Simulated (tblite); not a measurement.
**C10H12Ti (TiCp2H2): GFN1-xTB**

What is the solvation energy at fixed shape (GBSA, ether) of C10H12Ti (TiCp2H2) at GFN1-xTB? Input form: a Python script.

Program for the calculation: tblite 0.8.0.

1 further run of the same task is left out (set aside as unsound or not needed).

**1. Starting point**

C10H12Ti has 23 atoms, charge 0, and is taken as a singlet. As SMILES, `[H][Ti+2]12345678([H])(<-[cH]9[cH]->1[cH]->2[cH-]->3[cH]->49)<-[cH]1[cH]->5[cH]->6[cH-]->7[cH]->81`. Geometry: a GFN2-xTB relaxation, a rough one for these elements and not checked as a minimum. This is one conformer, not always the lowest.

Some bond lengths: Ti1–C2 2.389 Å, Ti1–C3 2.415 Å, C2–C3 1.406 Å, Ti1–C4 2.477 Å, C3–C4 1.413 Å, Ti1–C5 2.460 Å, C4–C5 1.403 Å, Ti1–C6 2.378 Å, C2–C6 1.409 Å, C5–C6 1.414 Å, Ti1–C12 2.357 Å, Ti1–C13 2.453 Å, C12–C13 1.408 Å, Ti1–C14 2.516 Å, C13–C14 1.409 Å, Ti1–C15 2.462 Å. Some angles: Ti1–C2–C3 74.0°, Ti1–C2–C6 72.4°, C3–C2–C6 108.1°, C2–Ti1–C3 34.0°, C2–Ti1–C4 55.8°, C2–Ti1–C5 56.1°, C2–Ti1–C6 34.4°, C2–Ti1–C12 77.5°, C2–Ti1–C13 109.3°, C2–Ti1–C14 130.9°.

**2. A calculation of the kind “dissociation” at GFN1-xTB**

Contents of job.py:

```python
import json
import numpy as np
from tblite.interface import Calculator

symbols = ["Ti", "C", "C", "C", "C", "C", "H", "H", "H", "H", "H", "C", "C", "C", "C", "C", "H", "H", "H", "H", "H", "H", "H"]
numbers = np.array([22, 6, 6, 6, 6, 6, 1, 1, 1, 1, 1, 6, 6, 6, 6, 6, 1, 1, 1, 1, 1, 1, 1])
positions = np.array([  # bohr
    [1.259049, 0.000869, 0.018482],
    [-2.388255, 0.335767, 2.658145],
    [-0.714638, 2.230293, 3.476756],
    [1.401856, 1.033321, 4.582302],
    [1.062196, -1.587842, 4.382029],
    [-1.260183, -2.027978, 3.136945],
    [-4.310957, 0.636082, 2.023651],
    [-1.109402, 4.239487, 3.538701],
    [2.939941, 1.973970, 5.547877],
    [2.277536, -3.019612, 5.193005],
    [-2.165891, -3.854928, 2.929964],
    [-2.037635, -1.158950, -2.742427],
    [0.118788, -2.207143, -3.895387],
    [1.671822, -0.205300, -4.713695],
    [0.481842, 2.080116, -4.069809],
    [-1.804670, 1.500102, -2.828485],
    [-3.714502, -2.203118, -2.198488],
    [0.423091, -4.190694, -4.297105],
    [3.416568, -0.392874, -5.763627],
    [1.109742, 3.949735, -4.615316],
    [-3.274706, 2.854242, -2.370491],
    [3.302448, 2.230897, 0.020239],
    [3.315940, -2.216422, -0.013266],
])

def run(atoms, charge, uhf):
    tb = Calculator("GFN1-xTB", numbers[atoms], positions[atoms], charge=charge, uhf=uhf)
    tb.set("verbosity", 0)
    tb.add("spin-polarization", 1.0)
    return tb.singlepoint()

result = run(list(range(len(numbers))), 0, 0)
a, b = [0, 1, 2, 3, 4, 5, 6, 7, 8, 9, 11, 12, 13, 14, 15, 16, 17, 18, 19, 20, 21, 22], [10]  # atoms on either side of the bond
channels = [[0, 1, 0, 1], [1, 0, -1, 0]]  # charge and unpaired electrons of a, then of b
print(f"whole molecule: E = {result.get('energy'):.8f} Eh")
print("fragment a:", " ".join(symbols[i] for i in a), "  fragment b:", " ".join(symbols[i] for i in b))
de = []
for qa, na, qb, nb in channels:
    ea, eb = run(a, qa, na).get("energy"), run(b, qb, nb).get("energy")
    de.append(float(ea + eb - result.get("energy")))
    print(f"a({qa:+d}, {na}) + b({qb:+d}, {nb}): E(a) = {ea:.6f}, E(b) = {eb:.6f} Eh, snapping energy {de[-1] * 627.5095:.3f} kcal/mol")
out = {k: np.asarray(result.get(k)).tolist() for k in ("energy", "gradient", "charges", "dipole", "orbital-energies", "orbital-occupations")}
out.update(symbols=symbols, positions=(positions * 0.529177210903).tolist(), snap=de)
json.dump(out, open("results.json", "w"))
```

Command:

```bash
$ python job.py
```

Output:

```text
whole molecule: E = -28.84659282 Eh
fragment a: Ti C C C C C H H H H C C C C C H H H H H H H   fragment b: H
a(+0, 1) + b(+0, 1): E(a) = -28.215286, E(b) = -0.437242 Eh, snapping energy 121.778 kcal/mol
a(+1, 0) + b(-1, 0): E(a) = -27.721866, E(b) = -0.567809 Eh, snapping energy 349.471 kcal/mol
```

Run time: 1.2 s. Hardware: 1 thread of AMD EPYC (Zen 3), shared host; peak memory 0.068 GiB.

**3. A calculation of the kind “dissociation” at GFN1-xTB (GBSA ether)**

Contents of geom.xyz:

```xyz
23
start geometry
Ti     0.666260     0.000460     0.009780
C     -1.263810     0.177680     1.406630
C     -0.378170     1.180220     1.839820
C      0.741830     0.546810     2.424850
C      0.562090    -0.840250     2.318870
C     -0.666860    -1.073160     1.660000
H     -2.281260     0.336600     1.070870
H     -0.587070     2.243440     1.872600
H      1.555750     1.044580     2.935810
H      1.205220    -1.597910     2.748020
H     -1.146140    -2.039940     1.550470
C     -1.078270    -0.613290    -1.451230
C      0.062860    -1.167970    -2.061350
C      0.884690    -0.108640    -2.494380
C      0.254980     1.100750    -2.153650
C     -0.954990     0.793820    -1.496770
H     -1.965630    -1.165840    -1.163390
H      0.223890    -2.217620    -2.273930
H      1.807970    -0.207900    -3.049980
H      0.587250     2.090110    -2.442320
H     -1.732900     1.510400    -1.254410
H      1.747580     1.180540     0.010710
H      1.754720    -1.172880    -0.007020
```

Contents of run.py:

```python
import json
import numpy as np
from tblite.interface import Calculator
from tblite.interface import symbols_to_numbers

symbols = list(map(str, np.loadtxt("geom.xyz", skiprows=2, usecols=0, dtype=str, ndmin=1)))
numbers = np.array(symbols_to_numbers(symbols))
positions = np.loadtxt("geom.xyz", skiprows=2, usecols=(1, 2, 3), ndmin=2) / 0.52917721

def run(atoms, charge, uhf):
    xtb = Calculator("GFN1-xTB", numbers[atoms], positions[atoms], charge=charge, uhf=uhf)
    xtb.set("verbosity", 0)
    xtb.add("spin-polarization", 1.0)
    xtb.add("gbsa-solvation", "ether")
    return xtb.singlepoint()

wfn = run(list(range(len(numbers))), 0, 0)
a, b = [0, 1, 2, 3, 4, 5, 7, 8, 9, 10, 11, 12, 13, 14, 15, 16, 17, 18, 19, 20, 21, 22], [6]  # atoms on either side of the bond
channels = [[0, 1, 0, 1], [1, 0, -1, 0]]  # charge and unpaired electrons of a, then of b
print(f"whole molecule: E = {wfn.get('energy'):.8f} Eh")
print("fragment a:", " ".join(symbols[i] for i in a), "  fragment b:", " ".join(symbols[i] for i in b))
de = []
for qa, na, qb, nb in channels:
    ea, eb = run(a, qa, na).get("energy"), run(b, qb, nb).get("energy")
    de.append(float(ea + eb - wfn.get("energy")))
    print(f"a({qa:+d}, {na}) + b({qb:+d}, {nb}): E(a) = {ea:.6f}, E(b) = {eb:.6f} Eh, snapping energy {de[-1] * 2625.4996:.3f} kJ/mol")
out = {k: np.asarray(wfn.get(k)).tolist() for k in ("energy", "gradient", "charges", "dipole", "orbital-energies", "orbital-occupations")}
out.update(symbols=symbols, positions=(positions * 0.529177210903).tolist(), snap=de)
json.dump(out, open("results.json", "w"))
```

Command:

```bash
$ python run.py
```

Output:

```text
whole molecule: E = -28.85886942 Eh
fragment a: Ti C C C C C H H H H C C C C C H H H H H H H   fragment b: H
a(+0, 1) + b(+0, 1): E(a) = -28.229189, E(b) = -0.435647 Eh, snapping energy 509.437 kJ/mol
a(+1, 0) + b(-1, 0): E(a) = -27.796747, E(b) = -0.718848 Eh, snapping energy 901.267 kJ/mol
```

Wall time 1.2 s (1 thread of AMD EPYC (Zen 3), shared host); peak memory 0.068 GiB.

**4. Outcome**

At GFN1-xTB:

| quantity | value |
| --- | --- |
| gas phase: total energy | -28.84659 Eh |
| gas phase: dipole moment | 3.60 D |
| gas phase: HOMO energy | -10.84 eV |
| gas phase: LUMO energy | -9.44 eV |
| gas phase: HOMO–LUMO gap | 1.41 eV |
| gas phase: largest force on an atom | 0.182 eV/Å |
| GBSA, ether: total energy | -28.85887 Eh |
| GBSA, ether: dipole moment | 3.79 D |
| GBSA, ether: HOMO energy | -10.83 eV |
| GBSA, ether: LUMO energy | -9.41 eV |
| GBSA, ether: HOMO–LUMO gap | 1.42 eV |
| GBSA, ether: largest force on an atom | 0.170 eV/Å |
| energy change from gas to solvent at fixed shape | -0.334 eV |

In words: The solvent model (GBSA, ether) lowers the energy by 0.33 eV (−32.2 kJ/mol) at the same shape.
